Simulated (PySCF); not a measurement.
# Ra2OF2: forces at shaken geometries

Aim: move all atoms of relaxed Ra2OF2 at random and read energies and forces. The species was built from a template and needn't be a known compound.

Program: PySCF 2.14.0. Level of theory: BP86, Ra CRENBL with ECP78, O def2-SVP, F def2-SVP; scalar-relativistic core potentials, no spin–orbit coupling. These are calculated values, not measurements.

4 further runs of the same task are left out: 2 for a known fault of the program, 2 that didn't finish.

**1. Where the work starts**

5 atoms, charge 0, spin multiplicity 1.

Bond lengths: Ra1–O3 2.362 Å, Ra1–F4 2.327 Å, Ra2–O3 2.362 Å, Ra2–F5 2.327 Å. Angles: O3–Ra1–F4 106.6°, O3–Ra2–F5 106.6°, Ra1–O3–Ra2 164.0°.

Geometry (Å):

```mol
F2ORa2
  3D, bonds by distance, orders not assigned

  5  4  0  0  0  0  0  0  0  0999 V2000
    0.7354   -0.1437    2.3386 Ra  0  0
    0.7354   -0.1437   -2.3386 Ra  0  0
    1.0581   -0.2068    0.0000 O   0  0
   -1.5231    0.2976    2.6863 F   0  0
   -1.5231    0.2976   -2.6863 F   0  0
  1  3  8  0
  1  4  8  0
  2  3  8  0
  2  5  8  0
M  END
```

Formal oxidation states: Ra +2. An earlier session relaxed this geometry at BP86, Ra CRENBL with ECP78, O def2-SVP, F def2-SVP (singlet, point group C2v).

Its energy there is -323.150047 Eh.

**2. Atoms moved at random, σ = 0.03 Å**

Input file run.py (the lines that set the calculation):

```python
mol = gto.M(atom='''
Ra     0.74166    -0.12490     2.38249
Ra     0.71758    -0.13265    -2.34898
O      1.03688    -0.21092     0.01106
F     -1.53499     0.27814     2.62046
F     -1.47835     0.29141    -2.66504''',
    basis={'Ra': 'CRENBL', 'O': 'def2-SVP', 'F': 'def2-SVP'},
    ecp={'Ra': 'CRENBL'},
    charge=0, spin=0)
mf = dft.RKS(mol, xc='B88,P86')
mf.grids.atom_grid = (50, 194)
mf = mf.density_fit()  # fitting sets: Ra AutoAux, O def2-universal-JKFIT, F def2-universal-JKFIT
mf.conv_tol = 1e-08; mf.max_cycle = 55
mf.kernel(dm0)  # dm0: the density of the relaxed state
```

Run with:

```bash
$ OMP_NUM_THREADS=2 python run.py
```

Standard output:

```text
init E= -323.154487716123
  HOMO = -0.140661222294648  LUMO = -0.063290308141141  gap/eV = 2.10537
cycle= 1 E= -323.148279251598  delta_E= 0.00621  |g|= 0.0391  |ddm|= 0.521
  HOMO = -0.149451765619398  LUMO = -0.0641989784358864  gap/eV = 2.31985
cycle= 2 E= -323.14621298171  delta_E= 0.00207  |g|= 0.107  |ddm|= 0.424
  HOMO = -0.14114431254554  LUMO = -0.0639701484960148  gap/eV = 2.10002
cycle= 3 E= -323.148447953723  delta_E= -0.00223  |g|= 0.0308  |ddm|= 0.35
  HOMO = -0.144126318817401  LUMO = -0.064239169236322  gap/eV = 2.17384
cycle= 4 E= -323.148630996605  delta_E= -0.000183  |g|= 0.0148  |ddm|= 0.0937
  HOMO = -0.143251956531362  LUMO = -0.0641972562582534  gap/eV = 2.15119
cycle= 5 E= -323.148673766855  delta_E= -4.28e-05  |g|= 0.00171  |ddm|= 0.0292
  HOMO = -0.143289807617632  LUMO = -0.0641864398109585  gap/eV = 2.15251
cycle= 6 E= -323.148674506054  delta_E= -7.39e-07  |g|= 0.000605  |ddm|= 0.00344
  HOMO = -0.143289782155465  LUMO = -0.0641836318142151  gap/eV = 2.15259
cycle= 7 E= -323.148674571098  delta_E= -6.5e-08  |g|= 0.00011  |ddm|= 0.00137
  HOMO = -0.143287147138575  LUMO = -0.0641815013672377  gap/eV = 2.15257
cycle= 8 E= -323.148674573552  delta_E= -2.45e-09  |g|= 2.34e-05  |ddm|= 0.000298
  HOMO = -0.143293823799132  LUMO = -0.0641816109614251  gap/eV = 2.15275
Extra cycle  E= -323.148674572642  delta_E= 9.1e-10  |g|= 6.76e-05  |ddm|= 0.000281
converged SCF energy = -323.148674572642
```

Run time: 4.1 s. Hardware: 2 threads of Arm Neoverse V1, shared host.

It gives: E = -323.148675 Eh (+0.037 eV from the relaxed state), HOMO -3.90 eV, LUMO -1.75 eV, Mulliken charge on Ra1 +0.90 e, largest force component 0.909 eV/Å. 

```tsv
atom	Fx	Fy	Fz (eV/Å)
Ra1	-0.029	0.043	-0.466
Ra2	0.909	-0.129	0.337
O3	-0.004	0.016	0.183
F4	0.014	-0.050	0.085
F5	-0.890	0.119	-0.138
```

**3. Atoms moved at random, σ = 0.06 Å**

Input file run.py (the lines that set the calculation):

```python
mol = gto.M(atom='''
Ra     0.71504    -0.13274     2.35380
Ra     0.72138    -0.22958    -2.32181
O      1.04400    -0.30156    -0.03379
F     -1.40648     0.39363     2.70319
F     -1.59117     0.37133    -2.70139''',
    basis={'Ra': 'CRENBL', 'O': 'def2-SVP', 'F': 'def2-SVP'},
    ecp={'Ra': 'CRENBL'},
    charge=0, spin=0)
mf = dft.RKS(mol, xc='B88,P86')
mf.grids.atom_grid = (50, 194)
mf = mf.density_fit()  # fitting sets: Ra AutoAux, O def2-universal-JKFIT, F def2-universal-JKFIT
mf.conv_tol = 1e-08; mf.max_cycle = 55
mf.kernel(dm0)  # dm0: the density of the relaxed state
```

Run with:

```bash
$ OMP_NUM_THREADS=2 python run.py
```

Standard output:

```text
init E= -323.149572772021
  HOMO = -0.153638622235596  LUMO = -0.0672273558052699  gap/eV = 2.35137
cycle= 1 E= -323.142976874031  delta_E= 0.0066  |g|= 0.0666  |ddm|= 0.699
  HOMO = -0.140695664365521  LUMO = -0.0649491018746841  gap/eV = 2.06117
cycle= 2 E= -323.137865680119  delta_E= 0.00511  |g|= 0.175  |ddm|= 0.586
  HOMO = -0.151127236659598  LUMO = -0.0653160737445061  gap/eV = 2.33504
cycle= 3 E= -323.143914249813  delta_E= -0.00605  |g|= 0.0393  |ddm|= 0.493
  HOMO = -0.146485071091409  LUMO = -0.0649617726118281  gap/eV = 2.21836
cycle= 4 E= -323.144044024763  delta_E= -0.00013  |g|= 0.0329  |ddm|= 0.164
  HOMO = -0.148984061454278  LUMO = -0.0651165994884399  gap/eV = 2.28215
cycle= 5 E= -323.144276287467  delta_E= -0.000232  |g|= 0.00447  |ddm|= 0.0856
  HOMO = -0.148919605391534  LUMO = -0.0651096972286943  gap/eV = 2.28058
cycle= 6 E= -323.144279257376  delta_E= -2.97e-06  |g|= 0.00229  |ddm|= 0.0105
  HOMO = -0.148940178906098  LUMO = -0.0651213760623109  gap/eV = 2.28083
cycle= 7 E= -323.144280349522  delta_E= -1.09e-06  |g|= 0.000198  |ddm|= 0.00371
  HOMO = -0.148951245944776  LUMO = -0.0651221013099336  gap/eV = 2.28111
cycle= 8 E= -323.144280251731  delta_E= 9.78e-08  |g|= 3.16e-05  |ddm|= 0.000675
  HOMO = -0.148951025318006  LUMO = -0.065122581739555  gap/eV = 2.28109
cycle= 9 E= -323.144280251993  delta_E= -2.62e-10  |g|= 7.19e-06  |ddm|= 6.95e-05
  HOMO = -0.148953473577821  LUMO = -0.0651230270321633  gap/eV = 2.28114
Extra cycle  E= -323.14428025189  delta_E= 1.03e-10  |g|= 2.3e-05  |ddm|= 8.42e-05
converged SCF energy = -323.14428025189
```

Run time: 4.2 s. Hardware: 2 threads of Arm Neoverse V1, shared host.

Result: E = -323.144280 Eh (+0.157 eV from the relaxed state), HOMO -4.05 eV, LUMO -1.77 eV, Mulliken charge on Ra1 +0.95 e, largest force component 1.647 eV/Å. 

```tsv
atom	Fx	Fy	Fz (eV/Å)
Ra1	1.647	-0.383	-0.595
Ra2	-0.812	0.207	-0.559
O3	-0.027	0.036	0.772
F4	-1.566	0.346	0.253
F5	0.758	-0.205	0.129
```

**4. Atoms moved at random, σ = 0.06 Å**

Input file run.py (the lines that set the calculation):

```python
mol = gto.M(atom='''
Ra     0.70994    -0.18068     2.30485
Ra     0.68900    -0.11638    -2.31634
O      1.14660    -0.21670     0.01984
F     -1.55064     0.34457     2.72893
F     -1.51213     0.27026    -2.73727''',
    basis={'Ra': 'CRENBL', 'O': 'def2-SVP', 'F': 'def2-SVP'},
    ecp={'Ra': 'CRENBL'},
    charge=0, spin=0)
mf = dft.RKS(mol, xc='B88,P86')
mf.grids.atom_grid = (50, 194)
mf = mf.density_fit()  # fitting sets: Ra AutoAux, O def2-universal-JKFIT, F def2-universal-JKFIT
mf.conv_tol = 1e-08; mf.max_cycle = 55
mf.kernel(dm0)  # dm0: the density of the relaxed state
```

Run with:

```bash
$ OMP_NUM_THREADS=2 python run.py
```

Standard output:

```text
init E= -323.148038157897
  HOMO = -0.161450957413049  LUMO = -0.068662273570483  gap/eV = 2.52491
cycle= 1 E= -323.146684599653  delta_E= 0.00135  |g|= 0.0735  |ddm|= 0.779
  HOMO = -0.130947027185136  LUMO = -0.0637327007499568  gap/eV = 1.82899
cycle= 2 E= -323.129945263866  delta_E= 0.0167  |g|= 0.285  |ddm|= 1.06
  HOMO = -0.152602482888299  LUMO = -0.0651414558597918  gap/eV = 2.37994
cycle= 3 E= -323.147603758267  delta_E= -0.0177  |g|= 0.0437  |ddm|= 0.836
  HOMO = -0.150873828371944  LUMO = -0.064972494378198  gap/eV = 2.33749
cycle= 4 E= -323.147958589464  delta_E= -0.000355  |g|= 0.0202  |ddm|= 0.101
  HOMO = -0.151572006622839  LUMO = -0.0650862471077059  gap/eV = 2.35340
cycle= 5 E= -323.148035713364  delta_E= -7.71e-05  |g|= 0.0021  |ddm|= 0.0395
  HOMO = -0.151579820164256  LUMO = -0.0651108427360722  gap/eV = 2.35294
cycle= 6 E= -323.148036521426  delta_E= -8.08e-07  |g|= 0.000599  |ddm|= 0.00371
  HOMO = -0.151623607600701  LUMO = -0.0651200173233295  gap/eV = 2.35388
cycle= 7 E= -323.148036602758  delta_E= -8.13e-08  |g|= 0.000155  |ddm|= 0.00161
  HOMO = -0.151631042827349  LUMO = -0.0651213297324864  gap/eV = 2.35405
cycle= 8 E= -323.148036606761  delta_E= -4e-09  |g|= 7.07e-05  |ddm|= 0.00039
  HOMO = -0.151647421188061  LUMO = -0.0651241496475255  gap/eV = 2.35442
Extra cycle  E= -323.148036596738  delta_E= 1e-08  |g|= 0.000231  |ddm|= 0.000542
converged SCF energy = -323.148036596738
```

Wall time 4.2 s (2 threads of Arm Neoverse V1, shared host).

Result: E = -323.148037 Eh (+0.055 eV from the relaxed state), HOMO -4.13 eV, LUMO -1.77 eV, Mulliken charge on Ra1 +0.91 e, largest force component 0.861 eV/Å. 

```tsv
atom	Fx	Fy	Fz (eV/Å)
Ra1	-0.179	0.046	0.533
Ra2	0.861	-0.126	0.038
O3	-0.155	0.033	-0.448
F4	0.207	-0.060	-0.112
F5	-0.734	0.107	-0.011
```

**5. The displacements side by side**

| σ (Å) | energy rise (eV) | harmonic estimate −½ F·u (eV) | largest force component (eV/Å) |
| --- | --- | --- | --- |
| 0.03 | 0.037 | 0.044 | 0.91 |
| 0.06 | 0.157 | 0.153 | 1.65 |
| 0.06 | 0.055 | 0.052 | 0.86 |

Every displacement raises the energy. For a harmonic well the rise equals −½ F·u; the two differ by at most 17 % here (a move with σ = 0.03 Å), from anharmonicity, the grid and the small forces left at the relaxed point. These are double-zeta-type bases without diffuse functions. Spin–orbit coupling is left out.
